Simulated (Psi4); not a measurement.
# GeH4S (SMILES [SH][GeH3]) at HSE06/def2-SVPD

Aim: the vertical ionisation energy of GeH4S at HSE06/def2-SVPD, from 2 runs. 

The calculation is run with Psi4 1.11.

2 further runs of the same task are left out: 2 set aside as unsound or not needed.

## (1) Starting point

GeH4S: 6 atoms, total charge 0, spin state singlet. SMILES: `[SH][GeH3]`. Geometry: relaxed at PBE0-D4/def2-TZVP.

Bond lengths: S1–Ge2 2.224 Å, S1–H3 1.343 Å, Ge2–H4 1.536 Å, Ge2–H5 1.536 Å, Ge2–H6 1.533 Å. Angles: S1–Ge2–H4 110.4°, S1–Ge2–H5 110.4°, S1–Ge2–H6 104.8°, Ge2–S1–H3 94.6°, H4–Ge2–H5 109.8°, H4–Ge2–H6 110.6°, H5–Ge2–H6 110.6°.

## (2) Energy and gradient at HSE06/def2-SVPD

geh4s.xyz

```xyz
6
GeH4S
S      0.843400    -1.117400     1.012200
Ge    -0.180000     0.501500    -0.118600
H      0.574500    -2.069200     0.103800
H     -1.667600     0.166300    -0.305900
H      0.485600     0.702400    -1.488700
H     -0.013600     1.752500     0.751000
```

calc.py

```python
import psi4

psi4.set_memory(1600000000)
psi4.set_num_threads(1)
psi4.set_output_file('run.log', False)

with open('geh4s.xyz') as f:
    atoms = ''.join(f.readlines()[2:])
m = psi4.geometry('0 1\n' + atoms + 'symmetry c1\nno_reorient\nno_com')

psi4.set_options({
    'basis': 'def2-SVPD',
    'puream': True,
    'e_convergence': 1e-09,
    'd_convergence': 1e-08,
    'scf_type': 'pk',
    'dft_radial_points': 99,
    'dft_spherical_points': 590,
})

e, wfn = psi4.gradient('hse06', return_wfn=True)
psi4.oeprop(wfn, 'LOWDIN_CHARGES', 'DIPOLE', 'WIBERG_LOWDIN_INDICES', title='HSE06')
print('gradient / Eh bohr^-1')
print(e.np.round(6))
print(f'energy = {wfn.energy():.10f} Eh')
```

Run with:

```console
$ python calc.py
```

run.log:

```text
[...]
  Running in c1 symmetry.
[...]
  Nuclear repulsion =  176.863776321841016
[...]
  Multiplicity = 1
[...]
  Nalpha       = 26
  Nbeta        = 26
[...]
    Number of basis functions: 97
[...]
   @RKS iter   1: -2475.36278669323337   -1.82889e+00   2.52941e-02 DIIS/ADIIS
[...]
   @RKS iter  11: -2476.83607882562546   -1.22782e-11   3.03686e-09 DIIS
[...]
    Orbital Energies [Eh]
    ---------------------
    Doubly Occupied:
       1A   -399.075392     2A    -89.004973     3A    -49.907922
       4A    -44.395673     5A    -44.394774     6A    -44.394645
       7A     -7.995211     8A     -6.291351     9A     -5.935615
      10A     -5.933168    11A     -5.927284    12A     -4.447567
      13A     -4.444407    14A     -4.444020    15A     -1.241701
      16A     -1.240043    17A     -1.239738    18A     -1.236700
      19A     -1.236658    20A     -0.737000    21A     -0.555976
      22A     -0.413237    23A     -0.358239    24A     -0.348397
      25A     -0.324128    26A     -0.255645
[...]
  @RKS Final Energy: -2476.83607882562546
   => Energetics <=
    Nuclear Repulsion Energy =            176.8637763218410157
    One-Electron Energy =               -3798.8831679194972821
    Two-Electron Energy =                1225.8310323697087370
    DFT Exchange-Correlation Energy =     -80.6477195976781616
    Empirical Dispersion Energy =           0.0000000000000000
    VV10 Nonlocal Energy =                  0.0000000000000000
    Total Energy =                      -2476.8360788256254637
[...]
  -Total Gradient:
     Atom            X                  Y                   Z
    ------   -----------------  -----------------  -----------------
       1       -0.002546516634    -0.000346746908    -0.004763967050
       2        0.002114287221    -0.003570480058     0.002246672805
       3        0.000629407396     0.003791071532     0.002835767576
       4        0.000149524448     0.000178230666    -0.000148878684
       5       -0.000250966136     0.000087095442     0.000063211862
       6       -0.000095455030    -0.000151138732    -0.000237802623
[...]
 Multipole Moments:
 ------------------------------------------------------------------------------------
     Multipole            Electronic (a.u.)      Nuclear  (a.u.)        Total (a.u.)
 ------------------------------------------------------------------------------------
 L = 1.  Multiply by 2.5417464519 to convert [e a0] to [Debye]
 Dipole X            :        -13.7163143           13.4421888           -0.2741254
 Dipole Y            :          2.5482924           -2.4158259            0.1324666
 Dipole Z            :        -22.0931548           21.6566393           -0.4365155
 Magnitude           :                                                    0.5322010
[...]
```

The script printed:

```text
gradient / Eh bohr^-1
[[-2.547e-03 -3.470e-04 -4.764e-03]
 [ 2.114e-03 -3.570e-03  2.247e-03]
 [ 6.290e-04  3.791e-03  2.836e-03]
 [ 1.500e-04  1.780e-04 -1.490e-04]
 [-2.510e-04  8.700e-05  6.300e-05]
 [-9.500e-05 -1.510e-04 -2.380e-04]]
energy = -2476.8360788256 Eh
```

Run time: 41 s. Hardware: 1 thread of Intel Xeon Platinum 8488C (Sapphire Rapids), shared host; peak memory 0.9 GiB.

## (3) The doublet cation: a single-point energy at UHSE06/def2-SVPD

calc.inp

```
memory 1600 MB

molecule system {
  1 2
  S      0.843400    -1.117400     1.012200
  Ge    -0.180000     0.501500    -0.118600
  H      0.574500    -2.069200     0.103800
  H     -1.667600     0.166300    -0.305900
  H      0.485600     0.702400    -1.488700
  H     -0.013600     1.752500     0.751000
  symmetry c1
  no_reorient
  no_com
}

set {
  reference uks
  puream true
  e_convergence 1e-09
  d_convergence 1e-08
  scf_type pk
  dft_radial_points 99
  dft_spherical_points 590
  maxiter 200
}

result, w = energy('hse06/def2-SVPD', return_wfn=True)
```

Run with:

```console
$ psi4 -i calc.inp -o calc.out -n 1
```

calc.out:

```text
[...]
  Running in c1 symmetry.
[...]
  Nuclear repulsion =  176.863776321841016
[...]
  Multiplicity = 2
[...]
  Nalpha       = 26
  Nbeta        = 25
[...]
    Number of basis functions: 97
[...]
   @UKS iter   1: -2475.02670601826230   -1.49281e+00   2.52606e-02 DIIS/ADIIS
[...]
   @UKS iter  14: -2476.48183004343673   -4.54747e-13   4.55056e-09 DIIS
[...]
   @S^2 Observed:                7.557790402E-01
[...]
    Orbital Energies [Eh]
    ---------------------
    Alpha Occupied:
       1A   -399.295297     2A    -89.332363     3A    -50.128594
       4A    -44.616896     5A    -44.615164     6A    -44.614750
       7A     -8.320342     8A     -6.511535     9A     -6.265946
      10A     -6.256139    11A     -6.253007    12A     -4.669854
      13A     -4.663760    14A     -4.662562    15A     -1.463949
      16A     -1.461367    17A     -1.459963    18A     -1.455114
      19A     -1.455070    20A     -1.044173    21A     -0.783089
      22A     -0.685907    23A     -0.610088    24A     -0.594049
      25A     -0.550686    26A     -0.548765
    Alpha Virtual:
[...]
  @UKS Final Energy: -2476.48183004343673
   => Energetics <=
    Nuclear Repulsion Energy =            176.8637763218410157
    One-Electron Energy =               -3785.9800639305840377
    Two-Electron Energy =                1213.0393086863346070
    DFT Exchange-Correlation Energy =     -80.4048511210283579
    Empirical Dispersion Energy =           0.0000000000000000
    VV10 Nonlocal Energy =                  0.0000000000000000
    Total Energy =                      -2476.4818300434367302
[...]
 Multipole Moments:
 ------------------------------------------------------------------------------------
     Multipole            Electronic (a.u.)      Nuclear  (a.u.)        Total (a.u.)
 ------------------------------------------------------------------------------------
 L = 1.  Multiply by 2.5417464519 to convert [e a0] to [Debye]
 Dipole X            :        -12.9399962           13.4421888            0.5021926
 Dipole Y            :          1.4722084           -2.4158259           -0.9436175
 Dipole Z            :        -21.2001330           21.6566393            0.4565063
 Magnitude           :                                                    1.1623293
[...]
```

Run time: 47 s. Hardware: 1 thread of Intel Xeon Platinum 8488C (Sapphire Rapids), shared host; peak memory 0.9 GiB.

## (4) Summary of results

Level: HSE06/def2-SVPD.

| quantity | value |
| --- | --- |
| singlet GeH4S: total energy | -2476.83608 Eh |
| singlet GeH4S: dipole moment | 1.35 D |
| singlet GeH4S: HOMO energy | -6.96 eV |
| singlet GeH4S: LUMO energy | -0.70 eV |
| singlet GeH4S: HOMO–LUMO gap | 6.26 eV |
| singlet GeH4S: largest force on an atom | 0.278 eV/Å |
| doublet cation: total energy | -2476.48183 Eh |
| doublet cation: HOMO energy (highest over α and β) | -14.88 eV |
| doublet cation: LUMO energy (lowest over α and β) | -12.27 eV |
| doublet cation: ⟨S²⟩ | 0.756 |
| vertical ionisation energy (to the doublet cation) | 9.640 eV |

What this shows: Removing an electron at fixed nuclei costs 9.64 eV (930 kJ/mol). The largest force (singlet GeH4S) is 0.28 eV/Å: the shape isn't a stationary point for this species at this level. −ε(HOMO) before ionisation, 6.96 eV, is 2.68 eV below this ionisation energy.
